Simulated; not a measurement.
# Sn3Se2S: further runs on a relaxed guess, part 2 of 4

This session takes a relaxed cell of Sn3Se2S and sets out to see whether it has a gap, which orbitals make up the states near it and how charge is shared, tighten the relaxation, compute its phonons and get its elastic tensor.

DFT PBE, scalar-relativistic, plane waves, PAW. Earlier steps stand in the parts before.

**5. Relaxing to 0.001 eV/Å, on the response runs' mesh and smearing**

Contents of input.yaml:

```yaml
crystal:
  lattice:
    - [-2.1206951, 2.1206951, 8.9848973]
    - [2.1206951, -2.1206951, 8.9848973]
    - [2.1206951, 2.1206951, -8.9848973]
  atoms:
    - { symbol: Sn, position: [0.837476, 0.837476, 0.0] }
    - { symbol: Sn, position: [0.5, 0.5, 0.0] }
    - { symbol: Sn, position: [0.162524, 0.162524, 0.0] }
    - { symbol: Se, position: [0.6668, 0.6668, 0.0] }
    - { symbol: Se, position: [0.3332, 0.3332, 0.0] }
    - { symbol: S, position: [0.0, 0.0, 0.0] }
basis:
  ecutwfc: 420
kpoints:
  mp_grid: { grid: [12, 12, 12] }
hamiltonian:
  xc: pbe
scf:
  occupations: { method: gaussian, width: 0.01 }
output:
  forces: true
  stress: true
  eigenvalues: true
relax:
  adjacent_minimum: "off"
  f_tol: 0.001
  max_steps: 60
  cell: { stress_tol: 0.01 }
```

Run with:

```sh
> dft run input.yaml --threads 4 --pin off --max-ram 8192MiB --backend cpu --events-out ev --progress --plain --runs-dir out
```

Output:

```text
Warning: RAYON_NUM_THREADS=4 ignored (pool sized by the plan → 4); use --threads N
basis.fft_grid_basis auto: the FFT boxes are laid along the combinations [[1, 0, 1], [0, 1, 1], [0, 0, 1]] of the cell's own vectors, 4.241, 4.241 and 9.472 Å long. The dense box has 30×30×64 points. Along the cell's own vectors, as sized, it would have 64×64×64, 4.55 times as many. Of the 16 symmetry operations that the crystal satisfies within crystal.symmetry.tolerance (time reversal apart; of a slab, those that keep its plane) the dense box along the cell's own vectors carries 16, and the one as laid loses 12 of those. basis.fft_grid_basis: typed keeps the cell's own vectors: state it where this run's energies or levels are differenced outside the engine with another run's, or held beside a run that keeps those vectors.
Engine: dft, aarch64-unknown-linux-gnu
Pseudopotentials: kind: paw
Pseudopotential: Sn, paw, valence charge 14, recommended cutoff 420 eV (normal), Sn.paw
Pseudopotential: Se, paw, valence charge 16, recommended cutoff 420 eV (normal), Se.paw
Pseudopotential: S, paw, valence charge 6, recommended cutoff 420 eV (normal), S.paw
Functional definition: PBE
  parameter kappa = 0.804
  parameter beta = 0.06672455060314922
  exchange = pbe_x(kappa = kappa, mu = beta*pi^2/3)
  correlation = pbe_c(beta = beta)
Crystal: 6 atoms, lattice volume = 161.633 Å³
Basis set: ecut = 420 eV, 3151 PW (Γ), FFT grids on a1+a3, a2+a3, a3, exchange–correlation on 60×60×128 points (8 copies of the dense FFT grid, shifted against one another)
Bands: 48, of which v1, the nominal top of the filled ones, is band 40 counted from 1 (39 counted from 0)
Symmetry: 16 space group operations
Space group: I4/mmm (ITA 139), of the structure as read, at distance tolerance 5.4e-5 Å
k-points: 163 of 1728
Non-local potential: Sn, projectors of the file, l = 0: 2, l = 1: 2, l = 2: 2, l = 3: 2
Non-local potential: Se, projectors of the file, l = 0: 2, l = 1: 2, l = 2: 3, l = 3: 1
Non-local potential: S, projectors of the file, l = 0: 2, l = 1: 2, l = 2: 2
PAW form: soft (Blöchl's): semilocal exchange-correlation on the pseudo side does not see the compensation charge
PAW one-centre angular grid: Sn, 590 points (default); XC on 64 Gauss nodes
PAW one-centre angular grid: Se, 590 points (default); XC on 64 Gauss nodes
PAW one-centre angular grid: S, 110 points (default); XC on 64 Gauss nodes
Initial density: superposition of atomic densities (neutral atoms: chi_scale 0, normalization atom), corrected by the library's trained network
Initial wavefunctions: pseudopotential atomic-orbital guess
Functional: x = pbe(κ = 0.804, μ = 0.2195149727645171), c = pbe(β = 0.06672455060314922)
SCF iter   1: F=—  HF=-29915.363233 eV  |F-HF|=—  |Δ(HF+E_count)|=         —  Δρ=7.84e-4  dr2=3.13e-3  ethr=1.77e-3  ⟨swp⟩=6.8  Hψ=30473  notcnv=0
preconditioner: auto → Resta (q_TF=auto, 2.427 Å⁻¹)  ε∞=2.9  [insulator: Δε(μ)=0.147 eV  Ē_g=16.379 eV  σ=0.010 eV  W_gap=1.00  n_scr=42 (ndim 8)  ℏωp=22.6 eV  f_vac=0.009  D(μ)=0.00/eV (n_scr^D=0)  ε∞_Penn≈2.9]
SCF iter   2: F=—  HF=-29915.361013 eV  |F-HF|=—  |Δ(HF+E_count)|=   2.22e-3  Δρ=5.89e-4  dr2=8.61e-4  ethr=3.91e-6  ⟨swp⟩=2.9  Hψ=16995  notcnv=0  defer=418
SCF iter   3: F=—  HF=-29915.360961 eV  |F-HF|=—  |Δ(HF+E_count)|=   5.23e-5  Δρ=1.92e-4  dr2=1.23e-4  ethr=1.08e-6  ⟨swp⟩=2.9  Hψ=14412  notcnv=0  defer=418
SCF iter   4: F=—  HF=-29915.360960 eV  |F-HF|=—  |Δ(HF+E_count)|=   6.48e-7  Δρ=8.03e-5  dr2=8.43e-6  ethr=1.54e-7  ⟨swp⟩=2.0  Hψ=9404  notcnv=0  defer=418
SCF iter   5: F=—  HF=-29915.361094 eV  |F-HF|=—  |Δ(HF+E_count)|=   1.33e-4  Δρ=1.52e-5  dr2=5.64e-7  ethr=1.05e-8  ⟨swp⟩=2.0  Hψ=12559  notcnv=0  defer=418
SCF iter   6: F=-29915.361094 eV  HF=-29915.361094 eV  |F-HF|=5.33e-8  |Δ(HF+E_count)|=   8.67e-8  Δρ=6.78e-6  dr2=8.20e-8  ethr=1.25e-10  ⟨swp⟩=9.7  Hψ=39675  notcnv=0
SCF 1 converged in 6 iterations: F = -29915.361094 eV  dr2 = 8.20e-8
relax step   1: F+E_penalty+E_count = -29915.36109373 eV  Δ(F+E_penalty+E_count) = +0.000e0 eV  max|allowed force component| = 4.139e-3 eV/Å  Δτ_max = 0.0000 Å  P = -0.002 GPa  Ω = 161.633 Å³  (6 SCF iters, dr2 threshold 1.00e-7 eV, accepted)
Crystal: 6 atoms, lattice volume = 161.629 Å³
Initial density: handed on by an earlier stage of this run
Initial wavefunctions: those handed on with the density
iter 1 solved again at ethr=3.63e-9 eV; its pass at ethr=3.10e-3 eV (dr2=2.91e-6 eV) is discarded
SCF iter   1: F=—  HF=-29915.360971 eV  |F-HF|=—  |Δ(HF+E_count)|=         —  Δρ=4.52e-5  dr2=2.94e-6  ethr=3.63e-9  ⟨swp⟩=2.6  Hψ=33954  notcnv=0
preconditioner: auto → Resta (q_TF=auto, 2.427 Å⁻¹)  ε∞=2.9  [insulator: Δε(μ)=0.141 eV  Ē_g=16.381 eV  σ=0.010 eV  W_gap=1.00  n_scr=42 (ndim 8)  ℏωp=22.6 eV  f_vac=0.010  D(μ)=0.00/eV (n_scr^D=0)  ε∞_Penn≈2.9]
SCF iter   2: F=—  HF=-29915.361103 eV  |F-HF|=—  |Δ(HF+E_count)|=   1.32e-4  Δρ=2.23e-5  dr2=9.18e-7  ethr=3.63e-9  ⟨swp⟩=2.1  Hψ=13629  notcnv=0
SCF iter   3: F=—  HF=-29915.361103 eV  |F-HF|=—  |Δ(HF+E_count)|=   1.57e-8  Δρ=4.62e-6  dr2=5.56e-8  ethr=1.15e-9  ⟨swp⟩=2.0  Hψ=9693  notcnv=0
SCF iter   4: F=—  HF=-29915.361103 eV  |F-HF|=—  |Δ(HF+E_count)|=   8.60e-9  Δρ=1.35e-6  dr2=6.80e-9  ethr=6.95e-11  ⟨swp⟩=2.0  Hψ=11899  notcnv=0
iter 5 did not close the SCF: its close was put off for the readings that it lacked (scf_convergence_deferred on its scf_iter line)
SCF iter   5: F=-29915.361103 eV  HF=-29915.361103 eV  |F-HF|=3.42e-10  |Δ(HF+E_count)|=   1.67e-9  Δρ=3.97e-7  dr2=3.17e-10  ethr=8.50e-12  ⟨swp⟩=2.0  Hψ=9870  notcnv=0
SCF iter   6: F=-29915.361103 eV  HF=-29915.361103 eV  |F-HF|=2.55e-11  |Δ(HF+E_count)|=  4.18e-10  Δρ=1.23e-7  dr2=3.18e-11  ethr=1.00e-12  ⟨swp⟩=2.5  Hψ=24980  notcnv=0
SCF 2 converged in 6 iterations: F = -29915.361103 eV  dr2 = 3.18e-11
relax step   2: F+E_penalty+E_count = -29915.36110313 eV  Δ(F+E_penalty+E_count) = -9.401e-6 eV  max|allowed force component| = 7.582e-4 eV/Å  Δτ_max = 0.0012 Å  P = +0.001 GPa  Ω = 161.629 Å³  energy of the carried Pulay correction = +4.774e-7 eV  (6 SCF iters, dr2 threshold 1.07e-9 eV, accepted)
Initial wavefunctions: pseudopotential atomic-orbital guess (no wavefunctions were taken with the density)
iter 1 solved again at ethr=1.79e-7 eV; its pass at ethr=3.10e-3 eV (dr2=1.43e-4 eV) is discarded
SCF iter   1: F=—  HF=-29915.360970 eV  |F-HF|=—  |Δ(HF+E_count)|=         —  Δρ=1.28e-6  dr2=2.68e-9  ethr=1.79e-7  ⟨swp⟩=3.1  Hψ=50602  notcnv=0
eigensolver tolerance schedule: the retry pair's looser diagonalisation over-reported the residual by 53366.47 of it (diagonalisation noise at an unbounded share of the residual, at the tolerance the schedule requests for it); recorded, not acted on — ethr = c·dr2/N_el stays at c = 1.0e-1
SCF iter   2: F=—  HF=-29915.361103 eV  |F-HF|=—  |Δ(HF+E_count)|=   1.33e-4  Δρ=7.10e-7  dr2=6.38e-10  ethr=3.35e-12  ⟨swp⟩=3.9  Hψ=20757  notcnv=0
SCF iter   3: F=—  HF=-29915.361103 eV  |F-HF|=—  |Δ(HF+E_count)|=  1.67e-10  Δρ=4.32e-7  dr2=2.48e-10  ethr=1.00e-12  ⟨swp⟩=1.0  Hψ=7825  notcnv=0
SCF iter   4: F=—  HF=-29915.361103 eV  |F-HF|=—  |Δ(HF+E_count)|=  4.73e-11  Δρ=1.87e-7  dr2=4.94e-11  ethr=1.00e-12  ⟨swp⟩=1.0  Hψ=7824  notcnv=0
iter 5 did not close the SCF: its close was put off for the readings that it lacked (scf_convergence_deferred on its scf_iter line)
SCF iter   5: F=-29915.361103 eV  HF=-29915.361103 eV  |F-HF|=3.64e-12  |Δ(HF+E_count)|=  1.09e-11  Δρ=3.53e-8  dr2=2.23e-12  ethr=1.00e-12  ⟨swp⟩=1.0  Hψ=7824  notcnv=0
iter 6 did not close the SCF: its close was put off for the readings that it lacked (scf_convergence_deferred on its scf_iter line)
SCF iter   6: F=-29915.361103 eV  HF=-29915.361103 eV  |F-HF|=3.64e-12  |Δ(HF+E_count)|=    0.00e0  Δρ=1.88e-8  dr2=5.66e-13  ethr=1.00e-12  ⟨swp⟩=1.0  Hψ=7824  notcnv=0
iter 7 did not close the SCF: its close was put off for the readings that it lacked (scf_convergence_deferred on its scf_iter line)
SCF iter   7: F=-29915.361103 eV  HF=-29915.361103 eV  |F-HF|=0.00e0  |Δ(HF+E_count)|=  3.64e-12  Δρ=1.44e-8  dr2=3.24e-13  ethr=1.00e-12  ⟨swp⟩=1.0  Hψ=7824  notcnv=0
iter 8 did not close the SCF: its close was put off for the readings that it lacked (scf_convergence_deferred on its scf_iter line)
SCF iter   8: F=-29915.361103 eV  HF=-29915.361103 eV  |F-HF|=7.28e-12  |Δ(HF+E_count)|=  7.28e-12  Δρ=1.05e-8  dr2=1.66e-13  ethr=1.00e-12  ⟨swp⟩=1.0  Hψ=7824  notcnv=0
SCF iter   9: F=-29915.361103 eV  HF=-29915.361103 eV  |F-HF|=0.00e0  |Δ(HF+E_count)|=  7.28e-12  Δρ=5.23e-9  dr2=4.22e-14  ethr=1.00e-12  ⟨swp⟩=3.1  Hψ=24684  notcnv=0
SCF 3 converged in 9 iterations: F = -29915.361103 eV  dr2 = 4.22e-14
relax step   3: F+E_penalty+E_count = -29915.36110300 eV  Δ(F+E_penalty+E_count) = +1.360e-7 eV  max|allowed force component| = 7.600e-4 eV/Å  Δτ_max = 0.0000 Å  P = +0.001 GPa  Ω = 161.629 Å³  stress off target by 1.61e-3 GPa  SCF on the basis re-selected at this cell (its energy is not comparable with the rows above)  (9 SCF iters)
basis re-selected at this cell: Δ(F+E_penalty+E_count) = +1.360e-7 eV, ΔP = -0.000 GPa vs the last step (what re-selecting the basis moved, of the pressure what is left beyond the Pulay correction that the steps carried, after the strain that the cell walked since its last selection, with what the two solves' SCF thresholds leave and, on support functions, any second-order correction that the steps lacked; it is no measure of the basis error at this ecutwfc). This SCF's stress stands 1.61e-3 GPa from its target on what of the cell is left free (relax.cell.stress_tol is 1.00e-2 GPa) and its largest allowed force component is 7.60e-4 eV/Å (relax.f_tol is 1.00e-3 eV/Å): within both
SCF converged after 9 iterations
Free energy (F): -29915.361103 eV
Harris-Foulkes:  -29915.361103 eV  (|F-HF|=0.00e0)
Internal energy: -29915.361103 eV  (E = F + TS)
E sigma→0 (E₀):  -29915.361103 eV
Fermi energy:    8.818467 eV
--- Per-component energies (eV) ---
  E_band       = -1078.977071
  E_kinetic    = 895.768027
  E_local      = -8182.526033  (includes V_loc(G=0)·N_el)
  E_nonlocal   = -1261.772489
  E_hartree    = 4327.938045
  E_xc         = -1455.119038
  E_vxc        = -572.879485  (∫ρ·V_xc dr)
  E_paw        = -16819.813691  (= ΣΔE_a)
  E_vpaw       = -613.441959  (= ΣTr[D̂ρ^β])
  E_aug_tail   = -0.001216  (compensation charges beyond the density's cutoff)
  E_ewald      = -7419.834709
  E_smearing   = -0.000000  (= −TS)
  E_closure    = 0.000000  (closes the sum)
  Σ components = -29915.361103   (vs F -29915.361103, Δ=0.00e0)
--- Forces (eV/Å), atoms counted from 1 ---
  atom   1  Sn     0.00000000     0.00000000     0.00075997
  atom   2  Sn    -0.00000000    -0.00000000    -0.00000000
  atom   3  Sn     0.00000000     0.00000000    -0.00075997
  atom   4  Se     0.00000000     0.00000000    -0.00072380
  atom   5  Se     0.00000000     0.00000000     0.00072380
  atom   6  S     -0.00000000    -0.00000000     0.00000000
  max |Σ_I F_I| component: 4.34e-19 eV/Å
--- Stress (GPa, compression-positive) ---
        0.001614       0.000000       0.000000
        0.000000       0.001614      -0.000000
        0.000000       0.000000      -0.001226
  P = ⅓ Tr σ = 0.0007 GPa (0.007 kbar)
--- Band table (eV; the first three rows and the last of 163) ---
  k-point 0: bands = ["-39.0105", "-39.0105", "-39.0089", "-39.0089", "-39.0057", "-39.0057", "-39.0052", "-39.0052", "-39.0051", "-39.0051", "-13.1014", "-13.0898", "-13.0838", "-13.0785", "-13.0785", "-12.9927", "-12.9820", "-12.9782", "-12.9758", "-12.9720", "-12.9720", "-12.9683", "-12.9658", "-12.9658", "-12.9658", "-5.1415", "-4.3962", "-4.1110", "2.0314", "2.0561", "3.5562", "5.2408", "5.2408", "5.3438", "5.3438", "5.3772", "5.4217", "6.3618", "6.3830", "6.3830", "12.0410", "12.1340", "12.1433", "12.3312", "12.9036", "12.9036", "13.0353", "13.2842"]
  k-point 1: bands = ["-39.0105", "-39.0105", "-39.0089", "-39.0088", "-39.0057", "-39.0057", "-39.0052", "-39.0052", "-39.0052", "-39.0051", "-13.1001", "-13.0888", "-13.0847", "-13.0788", "-13.0787", "-12.9913", "-12.9815", "-12.9768", "-12.9745", "-12.9723", "-12.9722", "-12.9698", "-12.9667", "-12.9661", "-12.9659", "-5.0763", "-4.3636", "-4.0824", "1.8213", "1.8537", "3.2207", "5.0897", "5.1324", "5.1758", "5.1992", "6.0051", "6.1488", "6.2562", "6.2707", "6.8913", "11.7575", "11.7752", "11.9064", "12.2083", "12.3362", "12.6946", "12.7181", "12.8640"]
  k-point 2: bands = ["-39.0105", "-39.0105", "-39.0088", "-39.0088", "-39.0057", "-39.0057", "-39.0052", "-39.0052", "-39.0052", "-39.0051", "-13.0964", "-13.0880", "-13.0859", "-13.0795", "-13.0792", "-12.9879", "-12.9802", "-12.9738", "-12.9733", "-12.9726", "-12.9720", "-12.9709", "-12.9689", "-12.9678", "-12.9662", "-4.8895", "-4.2762", "-4.0067", "1.4509", "1.5024", "2.6468", "4.7176", "4.7692", "5.2624", "5.3927", "5.9705", "5.9829", "7.0531", "7.3628", "7.7066", "10.3206", "10.4990", "10.5382", "11.9065", "12.1434", "12.3609", "12.7555", "12.9003"]
  k-point 162: bands = ["-39.0105", "-39.0105", "-39.0089", "-39.0089", "-39.0057", "-39.0057", "-39.0052", "-39.0052", "-39.0051", "-39.0051", "-13.1014", "-13.0902", "-13.0838", "-13.0785", "-13.0785", "-12.9928", "-12.9814", "-12.9781", "-12.9758", "-12.9726", "-12.9726", "-12.9684", "-12.9657", "-12.9652", "-12.9652", "-4.9595", "-4.8032", "-3.8736", "2.5480", "2.6521", "2.6985", "3.2379", "4.9879", "4.9879", "5.9603", "5.9603", "6.0054", "6.0054", "7.4704", "7.8525", "10.2586", "10.4194", "11.7297", "12.7298", "12.7298", "12.9025", "12.9025", "13.2503"]
--- Relaxed structure (2 steps of the walk, 2 accepted, 1 SCFs on fresh bases) ---
  F+E_penalty+E_count = -29915.36110300 eV   max|allowed force component| = 7.600e-4 eV/Å   (the final SCF, on the basis selected at the relaxed cell)
  cell:  # Å, volume = 161.6294 Å³
    - [-2.120578528167705, 2.120578528167705, 8.985692292469402]
    - [2.120578528167705, -2.120578528167705, 8.985692292469402]
    - [2.120578528167705, 2.120578528167705, -8.985692292469402]
  atoms:
    - { symbol: Sn, position: [0.8375429662699295, 0.8375429662699295, 6.401277597480963e-35] }
    - { symbol: Sn, position: [0.5, 0.5, -7.337181352496064e-35] }
    - { symbol: Sn, position: [0.16245703373007056, 0.16245703373007056, 6.646401856097975e-35] }
    - { symbol: Se, position: [0.6667588180813561, 0.6667588180813561, -4.935555927335288e-35] }
    - { symbol: Se, position: [0.33324118191864394, 0.33324118191864394, -4.99846117671109e-35] }
    - { symbol: S, position: [-1.005578339114221e-21, -1.0055783391142022e-21, 2.4680061726158725e-35] }
```

Run time: 51 s. Hardware: 4 threads of Arm Neoverse V2, shared host; peak memory 1.1 GiB.

Relaxation path:

```csv
step,energy from step 1 (eV/cell),largest force component (eV/Å),pressure (GPa),volume (Å³)
1,0.0000,0.0041,0.00,161.63
2,0.0000,0.0008,0.00,161.63
3,0.0000,0.0008,0.00,161.63
```

Step 1 is the start. Step 3 repeats the geometry before it on a plane-wave basis chosen anew for that cell, so its energy need not be comparable with the rows above.

Lengths and angles in the start's conventional setting:

|  | before | after | change |
| --- | --- | --- | --- |
| a (Å) | 4.241 | 4.241 | 0.0 % |
| b (Å) | 4.241 | 4.241 | 0.0 % |
| c (Å) | 17.970 | 17.971 | 0.0 % |
| volume (Å³/atom) | 26.94 | 26.94 | 0.0 % |
| shortest distance (Å) | 2.921 | 2.920 | 0.0 % |
| space group (0.01 Å) | I4/mmm | I4/mmm | same |

The run keeps the 16 symmetry operations of the start, so it could not have lowered the symmetry.

(Continued in part 3 of 4.)
